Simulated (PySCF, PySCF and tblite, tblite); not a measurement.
# CH8S2Si2: conformers and averaged spectra

Aim: find the conformers of CH8S2Si2 (`CS[SiH2][SiH2]S`), weigh them, and average their properties.

Programs: PySCF 2.14.0 with density-fitted response routines of our own, and tblite 0.8.0. All values are computed, except where a source is named. Atoms count from 0 throughout.

## (1) The starting structure

13 atoms, charge 0, multiplicity 1; geometry from: MMFF94s geometry.

Bonds of the start (Å): C0–H5 1.08, C0–H6 1.09, C0–H7 1.10, C0–S1 1.81, S1–Si2 2.14, S4–H12 1.34, Si2–H8 1.49, Si2–H9 1.49, Si2–Si3 2.31, Si3–H10 1.50, Si3–H11 1.48, Si3–S4 2.14.

## (2) GFN2-xTB relaxation, conformer 1

What the job is given:

```
{"job": {"xc": "GFN2-xTB", "basis": "xTB", "kind": "relax"}, "charge": 0, "multiplicity": 1}
C      3.018500     0.129900     0.511500
S      1.367800     0.109200     1.264400
Si     0.056800    -0.019900    -0.419500
Si    -2.166000    -0.063400     0.206100
S     -3.481000    -0.193300    -1.476300
H      3.764600     0.193400     1.293800
H      3.184800    -0.776200    -0.069300
H      3.124600     1.007500    -0.137000
H      0.433100    -1.242100    -1.179100
H      0.335400     1.161100    -1.277900
H     -2.462000    -1.252100     1.070500
H     -2.551400     1.149000     0.971800
H     -4.629500    -0.202800    -0.776700
```

Command:

```console
> OMP_NUM_THREADS=1 python ens_run.py task.json out
```

This one command runs the whole study; its stages follow in the order run.

The program printed:

```text
step      E/eV     max force
  0    -440.95327    1.152
  1    -440.99435    0.669
  2    -441.01445    0.330
  3    -441.01907    0.330
  4    -441.03623    0.232
  5    -441.04362    0.250
  6    -441.05194    0.198
  7    -441.05782    0.240
  8    -441.06364    0.230
  9    -441.06742    0.163
 10    -441.06996    0.124
 11    -441.07224    0.117
 12    -441.07503    0.151
 13    -441.07821    0.175
 14    -441.08090    0.172
 15    -441.08229    0.097
 16    -441.08295    0.083
 17    -441.08372    0.105
 18    -441.08483    0.102
 19    -441.08595    0.109
 20    -441.08666    0.067
 21    -441.08701    0.043
 22    -441.08727    0.052
 23    -441.08755    0.051
 24    -441.08779    0.050
 25    -441.08793    0.030
 26    -441.08793    0.030
 27    -441.08797    0.020
 28    -441.08805    0.016
 29    -441.08807    0.014
 30    -441.08812    0.012
 31    -441.08813    0.012
 32    -441.08815    0.012
 33    -441.08817    0.013
 34    -441.08820    0.013
 35    -441.08822    0.014
 36    -441.08824    0.012
 37    -441.08825    0.015
 38    -441.08828    0.016
 39    -441.08832    0.019
 40    -441.08835    0.018
 41    -441.08838    0.015
 42    -441.08840    0.010
 43    -441.08841    0.010
 44    -441.08843    0.011
 45    -441.08846    0.015
 46    -441.08848    0.012
 47    -441.08850    0.013
 48    -441.08851    0.011
 49    -441.08853    0.013
 50    -441.08854    0.011
 51    -441.08855    0.008
 52    -441.08856    0.007
 53    -441.08857    0.011
 54    -441.08858    0.013
 55    -441.08859    0.012
 56    -441.08860    0.007
 57    -441.08861    0.005
 58    -441.08861    0.005
 59    -441.08862    0.010
 60    -441.08862    0.013
 61    -441.08864    0.013
 62    -441.08864    0.008
 63    -441.08865    0.006
 64    -441.08866    0.005
 65    -441.08866    0.008
 66    -441.08866    0.007
 67    -441.08867    0.005
 68    -441.08867    0.003
```

It took 0.76 s on 1 thread of Intel Xeon Platinum 8259CL at 2.50GHz, shared host.

The energy fell by 0.135 eV, and the atoms moved 0.12 Å (root mean square).

**GFN2-xTB relaxation, conformer 2**

What the job is given:

```
{"job": {"xc": "GFN2-xTB", "basis": "xTB", "kind": "relax"}, "charge": 0, "multiplicity": 1}
C     -2.908000     0.526700    -0.106400
S     -1.685900    -0.725600     0.269000
Si     0.193200     0.299500    -0.025400
Si     2.007300    -1.031000     0.404100
S      3.850500    -0.017400    -0.014900
H     -2.820100     0.868500    -1.142800
H     -3.914800     0.106000     0.016800
H     -2.813800     1.390200     0.572700
H      0.172500     1.506800     0.841400
H      0.194800     0.762600    -1.439200
H      2.040900    -1.449600     1.840500
H      1.983400    -2.263900    -0.433200
H      3.695600     0.027600    -1.343300
```

The program printed:

```text
step      E/eV     max force
  0    -440.91912    1.172
  1    -440.97133    0.666
  2    -440.99257    0.307
  3    -440.99932    0.323
  4    -441.01913    0.290
  5    -441.02951    0.262
  6    -441.03634    0.173
  7    -441.04057    0.171
  8    -441.04391    0.166
  9    -441.04603    0.128
 10    -441.04764    0.077
 11    -441.04878    0.088
 12    -441.05003    0.126
 13    -441.05145    0.128
 14    -441.05268    0.087
 15    -441.05339    0.062
 16    -441.05377    0.046
 17    -441.05417    0.078
 18    -441.05480    0.108
 19    -441.05562    0.110
 20    -441.05634    0.073
 21    -441.05675    0.050
 22    -441.05700    0.036
 23    -441.05700    0.036
 24    -441.05712    0.034
 25    -441.05748    0.034
 26    -441.05758    0.035
 27    -441.05776    0.025
 28    -441.05783    0.027
 29    -441.05791    0.027
 30    -441.05799    0.026
 31    -441.05808    0.021
 32    -441.05813    0.017
 33    -441.05817    0.015
 34    -441.05821    0.021
 35    -441.05827    0.027
 36    -441.05834    0.022
 37    -441.05838    0.017
 38    -441.05842    0.017
 39    -441.05847    0.024
 40    -441.05854    0.034
 41    -441.05862    0.032
 42    -441.05868    0.018
 43    -441.05872    0.017
 44    -441.05875    0.016
 45    -441.05878    0.019
 46    -441.05882    0.015
 47    -441.05885    0.015
 48    -441.05888    0.013
 49    -441.05891    0.022
 50    -441.05894    0.023
 51    -441.05897    0.015
 52    -441.05898    0.010
 53    -441.05899    0.009
 54    -441.05900    0.010
 55    -441.05903    0.018
 56    -441.05907    0.024
 57    -441.05912    0.026
 58    -441.05917    0.017
 59    -441.05920    0.010
 60    -441.05921    0.010
 61    -441.05922    0.010
 62    -441.05923    0.009
 63    -441.05924    0.009
 64    -441.05925    0.008
 65    -441.05926    0.006
 66    -441.05927    0.008
 67    -441.05927    0.005
 68    -441.05928    0.006
 69    -441.05928    0.004
 70    -441.05928    0.008
 71    -441.05929    0.011
 72    -441.05930    0.011
 73    -441.05930    0.008
 74    -441.05931    0.006
 75    -441.05931    0.005
 76    -441.05931    0.005
 77    -441.05932    0.009
 78    -441.05933    0.014
 79    -441.05934    0.016
 80    -441.05936    0.014
 81    -441.05938    0.009
 82    -441.05938    0.007
 83    -441.05939    0.011
 84    -441.05940    0.013
 85    -441.05941    0.010
 86    -441.05942    0.006
 87    -441.05943    0.006
 88    -441.05943    0.005
 89    -441.05943    0.005
 90    -441.05944    0.004
```

Run time: 0.98 s. Hardware: 1 thread of Intel Xeon Platinum 8259CL at 2.50GHz, shared host.

Relaxing gained 0.140 eV and moved the atoms by 0.11 Å on average (rms).

**GFN2-xTB relaxation, conformer 3**

What the job is given:

```
{"job": {"xc": "GFN2-xTB", "basis": "xTB", "kind": "relax"}, "charge": 0, "multiplicity": 1}
C     -2.546600     0.041100     0.505000
S     -1.729300     1.311300    -0.492400
Si     0.325700     1.229300     0.216900
Si     1.440600    -0.590900    -0.636300
S      3.426000    -0.765000     0.183800
H     -2.129500    -0.944000     0.314800
H     -2.479200     0.278100     1.568500
H     -3.607600     0.019500     0.238100
H      0.264500     1.181300     1.700600
H      0.974300     2.498700    -0.192100
H      0.722000    -1.857900    -0.283500
H      1.562500    -0.540600    -2.106600
H      3.772300    -1.860300    -0.496700
```

The program printed:

```text
step      E/eV     max force
  0    -440.93777    0.754
  1    -440.96399    0.447
  2    -440.98203    0.264
  3    -440.98792    0.250
  4    -441.00524    0.255
  5    -441.01055    0.212
  6    -441.01732    0.241
  7    -441.02302    0.228
  8    -441.02717    0.156
  9    -441.02890    0.079
 10    -441.02968    0.061
 11    -441.03033    0.073
 12    -441.03122    0.087
 13    -441.03232    0.105
 14    -441.03339    0.089
 15    -441.03410    0.070
 16    -441.03448    0.067
 17    -441.03482    0.072
 18    -441.03536    0.092
 19    -441.03613    0.108
 20    -441.03700    0.093
 21    -441.03765    0.068
 22    -441.03810    0.064
 23    -441.03849    0.070
 24    -441.03888    0.077
 25    -441.03923    0.051
 26    -441.03949    0.042
 27    -441.03970    0.039
 28    -441.03970    0.039
 29    -441.03980    0.032
 30    -441.04002    0.031
 31    -441.04007    0.029
 32    -441.04017    0.026
 33    -441.04022    0.025
 34    -441.04031    0.031
 35    -441.04039    0.032
 36    -441.04047    0.025
 37    -441.04052    0.019
 38    -441.04056    0.017
 39    -441.04060    0.026
 40    -441.04066    0.030
 41    -441.04074    0.024
 42    -441.04081    0.025
 43    -441.04087    0.020
 44    -441.04091    0.020
 45    -441.04096    0.024
 46    -441.04104    0.029
 47    -441.04112    0.030
 48    -441.04121    0.023
 49    -441.04128    0.024
 50    -441.04136    0.025
 51    -441.04145    0.030
 52    -441.04153    0.025
 53    -441.04159    0.017
 54    -441.04164    0.020
 55    -441.04171    0.031
 56    -441.04182    0.039
 57    -441.04194    0.034
 58    -441.04206    0.025
 59    -441.04213    0.017
 60    -441.04217    0.020
 61    -441.04221    0.019
 62    -441.04226    0.021
 63    -441.04236    0.028
 64    -441.04253    0.037
 65    -441.04275    0.038
 66    -441.04294    0.030
 67    -441.04306    0.021
 68    -441.04311    0.020
 69    -441.04315    0.019
 70    -441.04322    0.019
 71    -441.04327    0.016
 72    -441.04331    0.018
 73    -441.04335    0.017
 74    -441.04340    0.019
 75    -441.04346    0.016
 76    -441.04351    0.018
 77    -441.04354    0.015
 78    -441.04356    0.014
 79    -441.04360    0.014
 80    -441.04367    0.016
 81    -441.04375    0.021
 82    -441.04381    0.021
 83    -441.04385    0.014
 84    -441.04388    0.014
 85    -441.04391    0.015
 86    -441.04394    0.017
 87    -441.04398    0.017
 88    -441.04400    0.009
 89    -441.04401    0.009
 90    -441.04403    0.012
 91    -441.04405    0.013
 92    -441.04406    0.008
 93    -441.04407    0.009
 94    -441.04407    0.008
 95    -441.04407    0.008
 96    -441.04408    0.008
 97    -441.04409    0.005
 98    -441.04409    0.005
 99    -441.04409    0.006
100    -441.04410    0.011
101    -441.04411    0.018
102    -441.04413    0.019
103    -441.04415    0.013
104    -441.04416    0.006
105    -441.04417    0.006
106    -441.04417    0.010
107    -441.04419    0.015
108    -441.04421    0.018
109    -441.04423    0.014
110    -441.04425    0.007
111    -441.04425    0.004
112    -441.04425    0.004
113    -441.04426    0.005
114    -441.04426    0.006
115    -441.04426    0.006
116    -441.04427    0.007
117    -441.04427    0.006
118    -441.04427    0.005
119    -441.04428    0.006
120    -441.04428    0.006
121    -441.04429    0.005
122    -441.04429    0.005
123    -441.04430    0.007
124    -441.04431    0.009
125    -441.04432    0.010
126    -441.04433    0.008
127    -441.04434    0.009
128    -441.04435    0.009
129    -441.04435    0.011
130    -441.04436    0.008
131    -441.04437    0.004
```

It took 1.5 s on 1 thread of Intel Xeon Platinum 8259CL at 2.50GHz, shared host.

Gain 0.107 eV; displacement 0.19 Å root mean square.

## (3) GFN2-xTB relaxation, conformer 4

What the job is given:

```
{"job": {"xc": "GFN2-xTB", "basis": "xTB", "kind": "relax"}, "charge": 0, "multiplicity": 1}
C      2.568900     0.153100    -0.229400
S      1.246900     1.033800    -1.125800
Si    -0.404100    -0.340400    -1.035000
Si    -1.398900    -0.378800     1.043500
S     -3.040100    -1.775600     1.126800
H      3.460100     0.769300    -0.231400
H      2.271000    -0.025200     0.805900
H      2.796200    -0.791400    -0.711100
H      0.109900    -1.682600    -1.413100
H     -1.407000     0.090400    -2.058400
H     -0.408300    -0.802800     2.078300
H     -1.939300     0.946600     1.424700
H     -3.859700    -1.097700     0.307300
```

The program printed:

```text
step      E/eV     max force
  0    -440.90783    0.782
  1    -440.93837    0.465
  2    -440.96000    0.306
  3    -440.96626    0.277
  4    -440.99238    0.231
  5    -440.99753    0.198
  6    -441.00598    0.228
  7    -441.01031    0.216
  8    -441.01371    0.119
  9    -441.01482    0.066
 10    -441.01543    0.065
 11    -441.01609    0.073
 12    -441.01701    0.095
 13    -441.01796    0.092
 14    -441.01860    0.059
 15    -441.01888    0.039
 16    -441.01888    0.039
 17    -441.01898    0.034
 18    -441.01942    0.039
 19    -441.01953    0.040
 20    -441.01974    0.034
 21    -441.01986    0.035
 22    -441.02008    0.043
 23    -441.02031    0.042
 24    -441.02055    0.037
 25    -441.02073    0.038
 26    -441.02094    0.042
 27    -441.02124    0.051
 28    -441.02162    0.066
 29    -441.02194    0.051
 30    -441.02210    0.029
 31    -441.02221    0.029
 32    -441.02234    0.034
 33    -441.02253    0.049
 34    -441.02275    0.045
 35    -441.02296    0.034
 36    -441.02312    0.035
 37    -441.02328    0.030
 38    -441.02345    0.038
 39    -441.02359    0.027
 40    -441.02369    0.023
 41    -441.02376    0.021
 42    -441.02385    0.034
 43    -441.02400    0.046
 44    -441.02419    0.044
 45    -441.02437    0.039
 46    -441.02450    0.028
 47    -441.02462    0.033
 48    -441.02479    0.049
 49    -441.02504    0.057
 50    -441.02529    0.052
 51    -441.02544    0.032
 52    -441.02553    0.022
 53    -441.02561    0.034
 54    -441.02575    0.050
 55    -441.02596    0.059
 56    -441.02621    0.056
 57    -441.02639    0.032
 58    -441.02647    0.021
 59    -441.02653    0.030
 60    -441.02663    0.042
 61    -441.02679    0.047
 62    -441.02699    0.039
 63    -441.02716    0.034
 64    -441.02726    0.025
 65    -441.02732    0.014
 66    -441.02735    0.013
 67    -441.02737    0.010
 68    -441.02738    0.013
 69    -441.02739    0.012
 70    -441.02742    0.011
 71    -441.02744    0.014
 72    -441.02748    0.018
 73    -441.02752    0.023
 74    -441.02757    0.022
 75    -441.02761    0.023
 76    -441.02765    0.023
 77    -441.02768    0.016
 78    -441.02771    0.014
 79    -441.02775    0.019
 80    -441.02780    0.022
 81    -441.02785    0.019
 82    -441.02788    0.011
 83    -441.02789    0.010
 84    -441.02791    0.010
 85    -441.02792    0.012
 86    -441.02794    0.010
 87    -441.02796    0.011
 88    -441.02798    0.011
 89    -441.02800    0.017
 90    -441.02804    0.020
 91    -441.02807    0.015
 92    -441.02809    0.012
 93    -441.02811    0.012
 94    -441.02814    0.016
 95    -441.02818    0.022
 96    -441.02825    0.023
 97    -441.02832    0.023
 98    -441.02838    0.020
 99    -441.02843    0.015
100    -441.02847    0.013
101    -441.02850    0.011
102    -441.02852    0.011
103    -441.02854    0.012
104    -441.02855    0.012
105    -441.02856    0.013
106    -441.02858    0.010
107    -441.02860    0.012
108    -441.02861    0.013
109    -441.02863    0.015
110    -441.02866    0.014
111    -441.02869    0.012
112    -441.02870    0.011
113    -441.02872    0.014
114    -441.02874    0.012
115    -441.02875    0.007
116    -441.02876    0.007
117    -441.02877    0.009
118    -441.02878    0.013
119    -441.02880    0.015
120    -441.02882    0.010
121    -441.02882    0.005
122    -441.02883    0.005
123    -441.02883    0.008
124    -441.02884    0.007
125    -441.02884    0.005
126    -441.02884    0.005
127    -441.02885    0.005
128    -441.02885    0.006
129    -441.02885    0.005
130    -441.02885    0.004
```

It took 1.4 s on 1 thread of Intel Xeon Platinum 8259CL at 2.50GHz, shared host.

The energy fell by 0.121 eV, and the atoms moved 0.22 Å (root mean square).

**GFN2-xTB relaxation, conformer 5**

What the job is given:

```
{"job": {"xc": "GFN2-xTB", "basis": "xTB", "kind": "relax"}, "charge": 0, "multiplicity": 1}
C      2.453900    -0.511900    -0.234300
S      1.383800    -1.437200     0.886100
Si    -0.304600    -0.155800     1.188400
Si    -1.700600    -0.105600    -0.672800
S     -3.281300     1.325400    -0.429700
H      1.933500    -0.336300    -1.189400
H      2.730400     0.454300     0.202300
H      3.362300    -1.077300    -0.423400
H      0.221500     1.209200     1.453400
H     -1.048500    -0.621000     2.397000
H     -0.925000     0.281700    -1.871100
H     -2.320000    -1.446300    -0.911400
H     -2.509700     2.421300    -0.412900
```

The program printed:

```text
step      E/eV     max force
  0    -440.88047    0.949
  1    -440.92725    0.523
  2    -440.95154    0.288
  3    -440.95911    0.295
  4    -440.97770    0.336
  5    -440.98814    0.306
  6    -440.99701    0.218
  7    -441.00237    0.212
  8    -441.00733    0.196
  9    -441.01036    0.125
 10    -441.01176    0.080
 11    -441.01239    0.065
 12    -441.01293    0.073
 13    -441.01360    0.081
 14    -441.01427    0.066
 15    -441.01469    0.052
 16    -441.01489    0.039
 17    -441.01489    0.039
 18    -441.01497    0.031
 19    -441.01530    0.036
 20    -441.01538    0.036
 21    -441.01557    0.031
 22    -441.01566    0.032
 23    -441.01583    0.043
 24    -441.01601    0.043
 25    -441.01618    0.033
 26    -441.01630    0.030
 27    -441.01641    0.029
 28    -441.01656    0.034
 29    -441.01672    0.036
 30    -441.01685    0.030
 31    -441.01692    0.019
 32    -441.01698    0.020
 33    -441.01706    0.033
 34    -441.01717    0.040
 35    -441.01730    0.033
 36    -441.01740    0.025
 37    -441.01747    0.025
 38    -441.01756    0.022
 39    -441.01766    0.031
 40    -441.01776    0.028
 41    -441.01785    0.029
 42    -441.01794    0.026
 43    -441.01804    0.028
 44    -441.01818    0.036
 45    -441.01833    0.034
 46    -441.01845    0.031
 47    -441.01853    0.026
 48    -441.01861    0.028
 49    -441.01870    0.037
 50    -441.01882    0.041
 51    -441.01893    0.032
 52    -441.01900    0.018
 53    -441.01903    0.018
 54    -441.01908    0.025
 55    -441.01915    0.037
 56    -441.01928    0.046
 57    -441.01947    0.048
 58    -441.01963    0.031
 59    -441.01970    0.015
 60    -441.01974    0.019
 61    -441.01979    0.024
 62    -441.01988    0.028
 63    -441.01998    0.026
 64    -441.02006    0.026
 65    -441.02012    0.019
 66    -441.02016    0.016
 67    -441.02019    0.015
 68    -441.02021    0.012
 69    -441.02023    0.009
 70    -441.02025    0.013
 71    -441.02028    0.020
 72    -441.02032    0.023
 73    -441.02036    0.019
 74    -441.02039    0.014
 75    -441.02041    0.012
 76    -441.02042    0.009
 77    -441.02043    0.009
 78    -441.02044    0.009
 79    -441.02046    0.014
 80    -441.02048    0.016
 81    -441.02050    0.014
 82    -441.02052    0.010
 83    -441.02054    0.008
 84    -441.02054    0.006
 85    -441.02055    0.008
 86    -441.02056    0.010
 87    -441.02057    0.007
 88    -441.02058    0.008
 89    -441.02059    0.008
 90    -441.02059    0.008
 91    -441.02060    0.011
 92    -441.02062    0.013
 93    -441.02063    0.009
 94    -441.02064    0.010
 95    -441.02066    0.009
 96    -441.02067    0.013
 97    -441.02070    0.017
 98    -441.02072    0.013
 99    -441.02074    0.011
100    -441.02075    0.010
101    -441.02077    0.013
102    -441.02080    0.018
103    -441.02082    0.015
104    -441.02083    0.009
105    -441.02084    0.009
106    -441.02085    0.010
107    -441.02088    0.017
108    -441.02090    0.019
109    -441.02092    0.012
110    -441.02093    0.005
111    -441.02094    0.004
112    -441.02094    0.007
113    -441.02095    0.010
114    -441.02096    0.013
115    -441.02098    0.009
116    -441.02099    0.007
117    -441.02100    0.007
118    -441.02101    0.008
119    -441.02102    0.008
120    -441.02103    0.008
121    -441.02104    0.008
122    -441.02105    0.009
123    -441.02106    0.009
124    -441.02107    0.008
125    -441.02107    0.007
126    -441.02107    0.004
127    -441.02107    0.006
128    -441.02108    0.005
129    -441.02108    0.004
```

Wall time 1.4 s (1 thread of Intel Xeon Platinum 8259CL at 2.50GHz, shared host).

The energy fell by 0.141 eV, and the atoms moved 0.17 Å (root mean square).

GFN2-xTB relaxation, conformer 6:

What the job is given:

```
{"job": {"xc": "GFN2-xTB", "basis": "xTB", "kind": "relax"}, "charge": 0, "multiplicity": 1}
C     -2.723500     0.327200    -0.374300
S     -1.294100    -0.014400     0.645200
Si     0.318000    -0.188600    -0.780700
Si     2.337600    -0.534800     0.245900
S      2.768000     1.001400     1.693900
H     -2.601600     1.262800    -0.929800
H     -2.911900    -0.483700    -1.081600
H     -3.606400     0.438700     0.270800
H      0.319800     1.069500    -1.576700
H     -0.041200    -1.304100    -1.698000
H      2.333300    -1.840100     0.982900
H      3.440100    -0.574300    -0.739100
H      1.657500     0.841100     2.437200
```

The program printed:

```text
step      E/eV     max force
  0    -440.89301    1.034
  1    -440.93394    0.443
  2    -440.95078    0.286
  3    -440.95585    0.234
  4    -440.97028    0.290
  5    -440.97657    0.233
  6    -440.98135    0.132
  7    -440.98461    0.179
  8    -440.98748    0.158
  9    -440.98906    0.084
 10    -440.99000    0.066
 11    -440.99064    0.071
 12    -440.99141    0.073
 13    -440.99232    0.080
 14    -440.99318    0.088
 15    -440.99375    0.068
 16    -440.99411    0.053
 17    -440.99445    0.068
 18    -440.99491    0.087
 19    -440.99542    0.082
 20    -440.99583    0.051
 21    -440.99608    0.039
 22    -440.99608    0.039
 23    -440.99618    0.030
 24    -440.99654    0.029
 25    -440.99662    0.026
 26    -440.99679    0.027
 27    -440.99689    0.032
 28    -440.99706    0.037
 29    -440.99723    0.043
 30    -440.99737    0.039
 31    -440.99746    0.023
 32    -440.99753    0.025
 33    -440.99764    0.036
 34    -440.99778    0.044
 35    -440.99794    0.048
 36    -440.99808    0.037
 37    -440.99821    0.036
 38    -440.99835    0.041
 39    -440.99852    0.044
 40    -440.99871    0.038
 41    -440.99889    0.046
 42    -440.99906    0.042
 43    -440.99923    0.047
 44    -440.99939    0.047
 45    -440.99951    0.031
 46    -440.99960    0.024
 47    -440.99966    0.023
 48    -440.99972    0.026
 49    -440.99981    0.035
 50    -440.99991    0.035
 51    -440.99999    0.028
 52    -441.00004    0.019
 53    -441.00008    0.019
 54    -441.00014    0.028
 55    -441.00023    0.033
 56    -441.00033    0.028
 57    -441.00042    0.020
 58    -441.00047    0.017
 59    -441.00051    0.018
 60    -441.00054    0.020
 61    -441.00058    0.016
 62    -441.00061    0.017
 63    -441.00063    0.012
 64    -441.00064    0.014
 65    -441.00065    0.012
 66    -441.00066    0.006
 67    -441.00067    0.006
 68    -441.00067    0.005
 69    -441.00068    0.008
 70    -441.00068    0.012
 71    -441.00070    0.014
 72    -441.00071    0.011
 73    -441.00072    0.006
 74    -441.00072    0.003
```

Wall time 0.88 s (1 thread of Intel Xeon Platinum 8259CL at 2.50GHz, shared host).

The energy fell by 0.108 eV, and the atoms moved 0.12 Å (root mean square).

(Continued in part 2 of 4.)
